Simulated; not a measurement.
# C2H2S (ethenethione) at PBE/def2-TZVP

Aim: the electronic atomisation energy of C2H2S (ethenethione) at PBE/def2-TZVP, from 4 runs. 

The calculation is run with an electronic-structure code.

54 further runs of the same task are left out: 54 set aside as unsound or not needed.

### Step 1. Starting point

C2H2S: 5 atoms, total charge 0, spin state singlet. SMILES: `C=C=S`. The shape is that of a PBE0-D4/def2-TZVP optimisation.

Bond lengths: C1–C2 1.303 Å, C2–S3 1.551 Å, C1–H4 1.084 Å, C1–H5 1.084 Å. Angles: C1–C2–S3 180.0°, C2–C1–H4 120.5°, C2–C1–H5 120.5°, H4–C1–H5 118.9°.

### Step 2. The energy at PBE/def2-TZVP

Contents of molecule.yaml:

```yaml
crystal:
  periodic: [false, false, false]
  atoms:
    - {symbol: C, position_ang: [0.548210, -0.249340, 0.104130]}
    - {symbol: C, position_ang: [-0.620590, 0.282310, -0.117960]}
    - {symbol: S, position_ang: [-2.011740, 0.915010, -0.382210]}
    - {symbol: H, position_ang: [1.399960, 0.016540, -0.510810]}
    - {symbol: H, position_ang: [0.684170, -0.964520, 0.906870]}
basis:
  gaussian:
    orbitals: def2-TZVP
hamiltonian:
  xc: {name: PBE}
accuracy: high
output: {orbitals: {seedname: orbitals}}
```

Command:

```console
$ dft run molecule.yaml --threads 1 --pin off --max-ram 3480MiB --events-out events.jsonl --progress --plain --runs-dir runs
```

Standard output:

```text
Warning: RAYON_NUM_THREADS=1 ignored (pool sized by the plan → 1); use --threads N
Functional definition: PBE
  name "PBE"
  parameter kappa = 0.804
  parameter beta = 0.06672455060314922
  exchange = pbe_x(kappa = kappa, mu = beta*pi^2/3)
  correlation = pbe_c(beta = beta)
1784 factors; integrals over basis functions are off by at most 3.5e-9 eV
mean field evaluation 1: about -12915.2187 eV, gradient 8.8e1 eV
mean field evaluation 2: about -12778.6651 eV, gradient 2.0e2 eV
mean field evaluation 4: about -12932.3768 eV, gradient 2.8e1 eV
mean field evaluation 8: about -12934.3223 eV, gradient 5.5e-1 eV
mean field evaluation 16: about -12934.3230 eV, gradient 9.6e-6 eV
mean field -12934.32300383 eV, -475.3276031916 hartree, gradient 1.6e-8 eV, S^2 0.000000; 0 other end points of the search recorded, 0 dependent functions left out
reference -12934.32300662 eV, -475.3276032942 hartree; 15, 15 occupied and 96, 96 virtual orbitals, 1784 factors
Total energy: -12934.32300662 eV, -475.3276032942 hartree
```

Run time: 5.4 s. Hardware: 1 thread of Arm Neoverse V1, shared host; peak memory 0.23 GiB.

### Step 3. The C atom at the same level

Contents of input.yaml:

```yaml
crystal:
  periodic: [false, false, false]
  atoms:
    - {symbol: C, position_ang: [0.000000, 0.000000, 0.000000]}
basis:
  gaussian:
    orbitals: def2-TZVP
magnetization:
  spin_polarized: true
  initial_magnetization: 2
hamiltonian:
  xc: pbe
accuracy: high
```

Run the same way, it converges to -37.79597 Eh (log not shown).

### Step 4. The H atom at the same level

Contents of run.yaml:

```yaml
crystal:
  periodic: [false, false, false]
  atoms:
    - symbol: H
      position_ang: [0.000000, 0.000000, 0.000000]
basis:
  gaussian: {orbitals: def2-TZVP}
hamiltonian: {xc: pbe}
magnetization: {spin_polarized: true, initial_magnetization: 1}
accuracy: high
```

Run the same way, it converges to -0.49962 Eh (log not shown).

### Step 5. The S atom

Contents of molecule.yaml:

```yaml
crystal:
  periodic: [false, false, false]
  atoms:
    - symbol: S
      position_ang: [0.000000, 0.000000, 0.000000]
basis:
  gaussian:
    orbitals: def2-TZVP
magnetization:
  spin_polarized: true
  initial_magnetization: 2
hamiltonian:
  xc: {name: PBE}
accuracy: high
```

Run the same way, it converges to -397.93833 Eh (log not shown).

### Step 6. What came out

Level: PBE/def2-TZVP.

| quantity | value |
| --- | --- |
| molecule: total energy | -475.32760 Eh |
| molecule: HOMO energy | -5.54 eV |
| molecule: LUMO energy | -3.08 eV |
| molecule: HOMO–LUMO gap | 2.46 eV |
| C atom: total energy | -37.79597 Eh |
| C atom: ⟨S²⟩ | 2.003 |
| H atom: total energy | -0.49962 Eh |
| H atom: ⟨S²⟩ | 0.750 |
| S atom: total energy | -397.93833 Eh |
| S atom: ⟨S²⟩ | 2.004 |
| electronic atomisation energy | 21.717 eV |

Taking the molecule apart into free atoms costs 21.72 eV (2095 kJ/mol), before zero-point energy and without spin-orbit coupling.
